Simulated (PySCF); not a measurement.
# C3H8BN: runs on many settings, part 2 of 2

PySCF 2.14.0. Atoms count from 0. Earlier steps stand in the parts before.

## Step 6: Shielding tensors: HSE06/6-311G**

The job: settings as JSON, then the geometry in Å.

```
{"job": {"kind": "nmr", "xc": "HSE06", "basis": "6-311G**", "pop": false}, "charge": 0, "multiplicity": 1}
B      1.779193     0.964548     0.440067
N      0.822517     0.022418     0.213073
C      0.454669    -1.200389    -0.414574
C     -0.518468    -0.411747     0.391660
C     -1.631549     0.359249    -0.275869
H      2.845526     0.808758    -0.022169
H      1.503726     1.898792     1.093023
H      0.870274    -2.116018    -0.008497
H      0.365460    -1.197682    -1.495298
H     -0.772028    -0.787412     1.381779
H     -1.913280     1.213502     0.336241
H     -1.306150     0.723630    -1.247065
H     -2.504277    -0.277163    -0.410098
```

With the program's defaults for keys left out, this is: GIAO HSE06/6-311G** NMR shielding, non-relativistic, gas phase.

Standard output:

```text
coarse grid: 10368 points
cycle   1  E = -198.5067252053  dE =  5.780e-01  |g| = 3.455e-01  |ddm| = 2.636e+00
cycle   2  E = -198.5079369525  dE = -1.212e-03  |g| = 3.603e-01  |ddm| = 6.530e-01
cycle   3  E = -198.5407455305  dE = -3.281e-02  |g| = 7.562e-02  |ddm| = 3.389e-01
cycle   4  E = -198.5417118455  dE = -9.663e-04  |g| = 3.349e-02  |ddm| = 5.697e-02
cycle   5  E = -198.5419374991  dE = -2.257e-04  |g| = 7.552e-03  |ddm| = 2.259e-02
cycle   6  E = -198.5419511394  dE = -1.364e-05  |g| = 1.452e-03  |ddm| = 7.021e-03
cycle   7  E = -198.5419516189  dE = -4.794e-07  |g| = 4.040e-04  |ddm| = 1.410e-03
final grid: 98800 points
cycle   8  E = -198.5336368704  dE = -4.182e-05  |g| = 6.050e-03  |ddm| = 2.704e-02
cycle   9  E = -198.5336272581  dE =  9.612e-06  |g| = 8.839e-03  |ddm| = 1.095e-02
cycle  10  E = -198.5336454091  dE = -1.815e-05  |g| = 1.332e-03  |ddm| = 6.497e-03
cycle  11  E = -198.5336458017  dE = -3.926e-07  |g| = 2.422e-04  |ddm| = 8.387e-04
cycle  12  E = -198.5336458129  dE = -1.117e-08  |g| = 8.069e-05  |ddm| = 2.074e-04
cycle  13  E = -198.5336458147  dE = -1.818e-09  |g| = 1.515e-05  |ddm| = 8.587e-05
cycle  14  E = -198.5336458148  dE = -5.014e-11  |g| = 5.067e-06  |ddm| = 1.326e-05
converged SCF energy = -198.5336458148

GIAO shielding tensors (ppm)
atom      isotropic    diamagn.    paramagn.     s11        s22        s33       span
  0 B       72.188     198.742    -126.553     42.081     48.000    126.485     84.405
  1 N      131.718     313.206    -181.488     36.181     80.841    278.133    241.952
  2 C      160.614     252.192     -91.578    128.267    152.882    200.692     72.425
  3 C      157.608     250.096     -92.488    116.308    155.420    201.094     84.786
  4 C      167.542     244.604     -77.062    146.446    163.546    192.633     46.187
  5 H       26.938      31.313      -4.375     25.419     26.355     29.041      3.622
  6 H       26.875      32.167      -5.292     24.996     26.274     29.354      4.357
  7 H       29.787      30.249      -0.462     24.862     26.373     38.127     13.265
  8 H       30.264      31.156      -0.893     25.362     28.117     37.312     11.950
  9 H       29.434      30.640      -1.205     23.295     27.157     37.851     14.556
 10 H       30.164      29.693       0.472     26.119     28.172     36.202     10.083
 11 H       31.638      30.029       1.609     27.624     29.741     37.548      9.924
 12 H       30.482      29.069       1.413     26.448     27.994     37.006     10.558
```

It took 56 s on 1 thread, shared host.

The references, computed at this level on geometries of the same kind, shield at (ppm): 1H TMS 32.09, 13C TMS 189.8, 15N NH3 274.1. Their shielding less the atom's gives the shift. The references are single molecules in the gas phase, so shifts against H2O, NH3, PH3, H3PO4 or CFCl3 are not on the usual liquid scales and can be off by tens of ppm. Atoms listed in one row are averaged.

| atoms | environment | σ (ppm) | δ (ppm) |
| --- | --- | --- | --- |
| C3 | aziridine ring carbon | 157.6 | 32.1 |
| C2 | aziridine ring carbon | 160.6 | 29.1 |
| C4 | methyl carbon | 167.5 | 22.2 |
| H5, H6 | hydrogen on a boron bonded to N | 26.91 | 5.18 |
| H9 | hydrogen on an aziridine ring carbon | 29.43 | 2.65 |
| H7 | hydrogen on an aziridine ring carbon | 29.79 | 2.30 |
| H8 | hydrogen on an aziridine ring carbon | 30.26 | 1.83 |
| H10, H11, H12 | hydrogen on a methyl carbon | 30.76 | 1.33 |
| B0 | boron bonded to N, 2 H | 72.2 | – |
| N1 | nitrogen bonded to 2 C, B, in a 3-membered ring | 131.7 | 142.4 |

Ring of atoms N1, C2, C3: NICS(0) -38.4, NICS(1) -6.6, NICS(1)zz -20.4 ppm (means of both faces).

In rings of three or four atoms NICS is ruled by the nearby σ bonds, so it says little on aromaticity.

## Step 7: Run by run: electronic excitations

Excitations and ground-state properties, with basis size and wall time:

```csv
run,lowest singlet (eV),brightest (eV),f,gap (eV),α (Å³),μ (D),functions,time
PBE0/def2-SVPD,6.81,7.11,0.299,7.96,8.72,2.36,164,42 s
HF/6-311G**,7.99,7.99,0.001,14.49,7.63,2.20,138,5 s
```

## Step 8: Results

What follows sums up all 2 parts.

| quantity | value |
| --- | --- |
| lowest singlet (PBE0/def2-SVPD) | 6.81 eV (182 nm), f = 0.003 |
| brightest single state of those computed | state 2, 7.11 eV, f = 0.299 |
| lowest triplet | 5.38 eV |
| largest coupling of the table (PBE0/ANO-RCC-VDZP) | 1J(C,H) C3–H9, 148.5 Hz |
| 13C shifts against TMS (HSE06/6-311G**) | 32.1, 29.1, 22.2 ppm |
| 1H shifts against TMS (HSE06/6-311G**, means over atoms taken as alike) | 5.18, 2.65, 2.30, 1.83, 1.33 ppm |
| 15N shifts against NH3 (HSE06/6-311G**) | 142.4 ppm |
| shieldings of B (HSE06/6-311G**) | B0 72.2 ppm |
| range of the lowest singlet | 6.81 to 7.99 eV |
| property runs in this session | 5, of which 1 failed and 0 gave unsound results |

What this shows: Single values in the summary come from the first run of each kind that ended normally (PBE0/def2-SVPD; HSE06/6-311G**; PBE0/ANO-RCC-VDZP), which need not be the best level. The first singlet state (HOMO−1→LUMO 0.96) lies at 6.81 eV and is weak; of the 12 states computed, the strongest absorption comes from state 2 at 7.11 eV. The lowest triplet lies 1.43 eV below the lowest singlet (triplets in Tamm-Dancoff, singlets in full TDDFT). Of the pairs tabulated at PBE0/ANO-RCC-VDZP, C3–H9 couples most strongly (148.5 Hz; Fermi contact 147.1 Hz). Couplings across rotatable bonds belong to this one conformer; where others are populated, the observed values are averages. At HSE06/6-311G**: Shielding is most anisotropic at N1 (span 242 ppm, paramagnetic term -181 ppm). The lowest singlet runs from 6.81 eV (PBE0/def2-SVPD) to 7.99 eV (HF/6-311G**), while the orbital gap spans 7.96 to 14.49 eV. The lowest state need not be the same one in every run. The runs solved for a few states only, so the brightest column depends on that window. Couplings from bases without tight functions are rough.
